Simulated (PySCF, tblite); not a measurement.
# C₄H₁₄AlAs: geometry, infrared bands and NMR shifts

What infrared bands and NMR shifts should C₄H₁₄AlAs (`[CH3][AlH2-][As+](C)(C)C`) show?

Programs: tblite 0.8.0 and PySCF 2.14.0, with density-fitted response routines of our own. Each step states its level of theory. These are calculated values for one molecule in the gas phase, unless marked as measured. Atoms count from 0, in the outputs and in this text.

## Step 1: Starting geometry

20 atoms, charge 0, multiplicity 1; geometry from: force field or distance geometry start.

Bonds of the start (Å): C0–Al1 1.98, Al1–As2 2.42, As2–C3 1.98, As2–C4 1.99, As2–C5 1.95, C0–H6 1.09, C0–H7 1.12, C0–H8 1.12, Al1–H9 1.62, Al1–H10 1.61, C3–H11 1.11, C3–H12 1.11, C3–H13 1.11, C4–H14 1.11, C4–H15 1.10, C4–H16 1.10, C5–H17 1.12, C5–H18 1.11, C5–H19 1.11.

## Step 2: Geometry optimisation with GFN2-xTB

What the job is given:

```
{"job": {"kind": "relax", "xc": "GFN2-xTB", "basis": "xTB"}, "charge": 0, "multiplicity": 1}
C      2.897700     0.102500    -0.505300
Al     1.531800    -0.816500     0.590700
As    -0.682500     0.033400     0.122200
C     -1.587900    -1.247000    -1.093600
C     -1.610600     0.124400     1.878300
C     -0.713200     1.738200    -0.832800
H      3.718900    -0.566200    -0.779400
H      2.388800     0.500100    -1.414500
H      3.307500     0.948200     0.101300
H      1.902300    -0.731500     2.166500
H      1.524500    -2.395200     0.266200
H     -1.470700    -0.857300    -2.121800
H     -1.085600    -2.222900    -0.964700
H     -2.642000    -1.271700    -0.763000
H     -0.843700     0.472100     2.607100
H     -2.451000     0.827500     1.775100
H     -1.909200    -0.912500     2.085700
H     -0.533300     1.594000    -1.927300
H     -0.020000     2.500500    -0.429600
H     -1.727300     2.190400    -0.764000
```

Launch:

```sh
$ OMP_NUM_THREADS=1 python probes_run.py task.json out
```

The driver reads the jobs from task.json and runs them one after another.

**Question.** This job is followed by: GFN2-xTB harmonic vibrations, gas phase; GIAO PBE0/pcSseg-1 NMR shielding, non-relativistic, gas phase. What will the session give for the following? strongest single infrared mode (GFN2-xTB); zero-point energy (GFN2-xTB); 13C shifts against TMS (PBE0/pcSseg-1, means over atoms taken as alike); 1H shifts against TMS (PBE0/pcSseg-1, means over atoms taken as alike); 27Al shifts against AlH4- (PBE0/pcSseg-1); 75As shifts against AsH3 (PBE0/pcSseg-1); surface potential, least and greatest.

**Answer**, as computed:

| quantity | value |
| --- | --- |
| strongest single infrared mode (GFN2-xTB) | 686 cm⁻¹, 855 km/mol |
| zero-point energy (GFN2-xTB) | 96.5 kcal/mol |
| 13C shifts against TMS (PBE0/pcSseg-1, means over atoms taken as alike) | 16.3, -10.3 ppm |
| 1H shifts against TMS (PBE0/pcSseg-1, means over atoms taken as alike) | 4.36, 1.27, -0.27 ppm |
| 27Al shifts against AlH4- (PBE0/pcSseg-1) | 97.3 ppm |
| 75As shifts against AsH3 (PBE0/pcSseg-1) | 523 ppm |
| surface potential, least and greatest | -1.11 V and 1.18 V |

In words: Relaxing lowered the energy by 1.148 eV in 151 steps; the close pair that moved most is Al1–As2, from 2.418 to 2.629 Å. All 54 modes are real, so the xTB geometry is a minimum. The strongest single mode, at 686 cm⁻¹, moves mainly H10 and H9. Unscaled tight-binding wavenumbers are off by several per cent, some by more. Its intensities can rank the bands wrongly. At PBE0/pcSseg-1: Shielding is most anisotropic at As2 (span 177 ppm, paramagnetic term -1416 ppm). Spin-orbit coupling is left out, which matters for shieldings and couplings at and beside the heavy atoms.

Wall time with 20 atoms in the input: PBE0/pcSseg-1 NMR shielding in PySCF, 52 s, on one thread of Arm Neoverse V1. The hosts were shared with other jobs.
